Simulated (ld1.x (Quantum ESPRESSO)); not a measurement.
**Pseudopotential generation for nickel: ultrasoft, LDA (PW92)**

Do these settings give a usable potential? It is generated, then checked for transferability, scattering, ghosts and hardness.

Method: ld1.x (Quantum ESPRESSO) 7.5, LDA (PW92), scalar-relativistic.

### Step 1. Starting point

Typed settings, in words:

* element: nickel (Ni, Z = 28)
* type: ultrasoft
* frozen core: [Ne]
* valence charge: 18
* reference configuration: 3s2 3p6 3d8 4s2 4p0
* partial waves: 3s (bound): rcut 1.15, rcutus 1.20 bohr; 4s (bound): rcut 1.15, rcutus 1.20 bohr; 3p (bound): rcut 1.20, rcutus 1.50 bohr; 4p (bound, empty): rcut 1.20, rcutus 1.50 bohr; 3d (bound): rcut 0.75, rcutus 1.00 bohr; 3d channel at -0.3 Ry: rcut 0.75, rcutus 1.00 bohr
* local potential: all-electron potential smoothed inside 1.45 bohr (lloc = -1)
* core correction: a·sin(br)/r model core, default radius (core density twice the valence density)
* augmentation charge: PSQ, inside the norm-conserving radii

### Step 2. Generation

The input, Ni.in:

```
 &input
   title='Ni', zed=28., rel=1, dft='PW', iswitch=3,
   config='[Ar] 3d8 4s2 4p0',
   nld=3, rlderiv=1.65, eminld=-10.0, emaxld=5.0, deld=0.04
 /
 &inputp
   pseudotype=3, tm=.true., lloc=-1, rcloc=1.45,
   nlcc=.true.,
   which_augfun='PSQ', rmatch_augfun_nc=.true.,
   file_pseudopw='Ni.UPF', file_wfcaegen='ae.wfc', file_wfcncgen='nc.wfc', file_beta='beta', file_chi='chi', file_wfcusgen='us.wfc'
 /
6
3S  1  0   2.00   0.00  1.15  1.20  0.0
4S  2  0   2.00   0.00  1.15  1.20  0.0
3P  2  1   6.00   0.00  1.20  1.50  0.0
4P  3  1   0.00   0.00  1.20  1.50  0.0
3D  3  2   8.00   0.00  0.75  1.00  0.0
3D  3  2   0.00  -0.30  0.75  1.00  0.0
 &test
   configts(1)='3s2 3p6 3d8 4s2 4p0'
 /
```

Run with:

```sh
$ ld1.x < Ni.in > Ni.out
```

The output, Ni.out (without the banner and most projector matrices):

```text
     Program LD1 v.7.5
     --------------------------- All-electron run ----------------------------

     Ni
     scalar relativistic calculation

     atomic number is 28.00
     dft =PW   lsd =0 sic =0 latt =0  beta=0.20 tr2=1.0E-14
     Exchange-correlation= PW
                           (   1   4   0   0   0   0   0)
     mesh =1195 r(mesh) =  98.77016 a.u. xmin = -7.00 dx = 0.01250
     1 Ry =  13.60569312 eV, c = 137.03599908

     n l     nl                  e(Ry)          e(Ha)          e(eV)
     1 0     1S 1( 2.00)      -602.3299      -301.1649     -8195.1153
     2 0     2S 1( 2.00)       -72.0161       -36.0081      -979.8293
     2 1     2P 1( 6.00)       -62.0442       -31.0221      -844.1544
     3 0     3S 1( 2.00)        -8.1217        -4.0608      -110.5009
     3 1     3P 1( 6.00)        -5.2375        -2.6187       -71.2598
     3 2     3D 1( 8.00)        -0.6718        -0.3359        -9.1403
     4 0     4S 1( 2.00)        -0.4307        -0.2153        -5.8596
     4 1     4P 1( 0.00)        -0.0983        -0.0492        -1.3374

     final scf error:  6.5E-15 reached in  34 iterations

     Etot =   -3036.119779 Ry,   -1518.059890 Ha,  -41308.514003 eV

     Ekin =    3076.951429 Ry,    1538.475714 Ha,   41864.056897 eV
     Encl =   -7292.255387 Ry,   -3646.127694 Ha,  -99216.188971 eV
     Eh   =    1300.594402 Ry,     650.297201 Ha,   17695.488315 eV
     Exc  =    -121.410223 Ry,     -60.705112 Ha,   -1651.870243 eV

     normalization and overlap integrals

     s(1S/1S) =  1.000000  <r> =   0.0542  <r2> =    0.0039  r(max) =   0.0353
     s(2S/2S) =  1.000000  <r> =   0.2454  <r2> =    0.0711  r(max) =   0.2055
     s(2P/2P) =  1.000000  <r> =   0.2155  <r2> =    0.0570  r(max) =   0.1641
     s(3S/3S) =  1.000000  <r> =   0.7415  <r2> =    0.6357  r(max) =   0.6410
     s(3P/3P) =  1.000000  <r> =   0.7794  <r2> =    0.7184  r(max) =   0.6491
     s(3D/3D) =  1.000000  <r> =   1.0110  <r2> =    1.3883  r(max) =   0.6252
     s(4S/4S) =  1.000000  <r> =   2.7829  <r2> =    9.0566  r(max) =   2.2096
     s(4P/4P) =  1.000000  <r> =   4.2187  <r2> =   21.6092  r(max) =   3.1355

     ------------------------ End of All-electron run ------------------------

     --------------------- Generating US pseudopotential ---------------------

      Generating local potential from pseudized AE potential:
      Matching radius rcloc =   1.4500

      Local pseudo, rcloc= 1.445 Estimated cut-off energy=    11.88 Ry

      Computing core charge for nlcc:

       r > 0.35 : true rho core
       r < 0.35 : rho core = a sin(br)/r    a=  64.87  b=   7.53

      Integrated core pseudo-charge :   4.10
      Wfc-us  3S rcutus= 1.213  Estimated cut-off energy=    36.66 Ry
      Wfc-us  4S rcutus= 1.213  Estimated cut-off energy=    74.58 Ry
      Wfc-us  3P rcutus= 1.519  Estimated cut-off energy=    37.44 Ry
      Wfc-us  4P rcutus= 1.519  Estimated cut-off energy=    71.08 Ry
      Wfc-us  3D rcutus= 0.993  Estimated cut-off energy=   115.65 Ry
      Wfc-us  3D rcutus= 0.993  Estimated cut-off energy=   117.16 Ry

     Q pseudized with Bessel functions
     Expected ecutrho=     722.7671 due to l1=  2   l2=  2

     ------------------- End of pseudopotential generation -------------------

     [... the all-electron block is printed once more ...]


     Computing logarithmic derivative in   1.64718
     Computing logarithmic derivative in   1.64718
     Computing the partial wave expansion
     R is outside the sphere for l=    0 j= 0.00
     R is outside the sphere for l=    0 j= 0.00
     R is outside the sphere for l=    1 j= 0.00
     R is outside the sphere for l=    1 j= 0.00
     R is outside the sphere for l=    2 j= 0.00
     R is outside the sphere for l=    2 j= 0.00

     ---------------------- Testing the pseudopotential ----------------------

     Ni
     scalar relativistic calculation

     atomic number is 28.00   valence charge is 18.00
     dft =PW   lsd =0 sic =0 latt =0  beta=0.20 tr2=1.0E-14
     mesh =1195 r(mesh) =  98.77016 xmin = -7.00 dx = 0.01250

     n l     nl             e AE (Ry)        e PS (Ry)    De AE-PS (Ry)
     1 0     3S   1( 2.00)       -8.12167       -8.12160       -0.00007
     2 1     3P   1( 6.00)       -5.23750       -5.23744       -0.00006
     3 2     3D   1( 8.00)       -0.67180       -0.67176       -0.00004
     2 0     4S   1( 2.00)       -0.43067       -0.43066       -0.00001
     3 1     4P   1( 0.00)       -0.09830       -0.09830       -0.00000

     eps = 5.0E-15  iter =  6

     Etot =   -3036.119779 Ry,   -1518.059890 Ha,  -41308.514003 eV
     Etotps =  -359.535510 Ry,    -179.767755 Ha,   -4891.729822 eV

     Ekin =     109.128801 Ry,      54.564401 Ha,    1484.772981 eV
     Encl =    -693.155118 Ry,    -346.577559 Ha,   -9430.855818 eV
     Ehrt =     299.092219 Ry,     149.546110 Ha,    4069.356953 eV
     Ecxc =     -52.607202 Ry,     -26.303601 Ha,    -715.757450 eV
     (Ecc =     -15.403199 Ry,      -7.701599 Ha,    -209.571197 eV)
     Epseu=     -21.994211 Ry,     -10.997106 Ha,    -299.246489 eV

     ---------------------- End of pseudopotential test ----------------------
```

Wall time 2.8 s (1 thread of Intel Xeon 6975P-C, shared host). (Generation and the later configuration tests together.)

Partial waves on a coarse radial grid (AE all-electron, PS pseudo):

```
r (bohr)    4s AE    4s PS
   0.075   0.0155  -0.1565
   0.150   0.1656  -0.2981
   0.225   0.1205  -0.4121
   0.300  -0.0143  -0.4894
   0.375  -0.1470  -0.5253
   0.450  -0.2373  -0.5204
   0.525  -0.2768  -0.4795
   0.600  -0.2719  -0.4104
   0.675  -0.2338  -0.3226
   0.750  -0.1735  -0.2254
   0.825  -0.1004  -0.1267
   0.900  -0.0211  -0.0318
   0.975   0.0592   0.0563
   1.050   0.1373   0.1371
   1.125   0.2112   0.2113
   1.200   0.2793   0.2793
   1.275   0.3413   0.3413
   1.350   0.3966   0.3966
   1.425   0.4454   0.4454
   1.500   0.4878   0.4878
   1.575   0.5243   0.5243
   1.650   0.5550   0.5550
   1.725   0.5806   0.5806
   1.800   0.6014   0.6014
   1.875   0.6178   0.6178
   1.950   0.6303   0.6303
```

(Continued in part 2 of 2.)
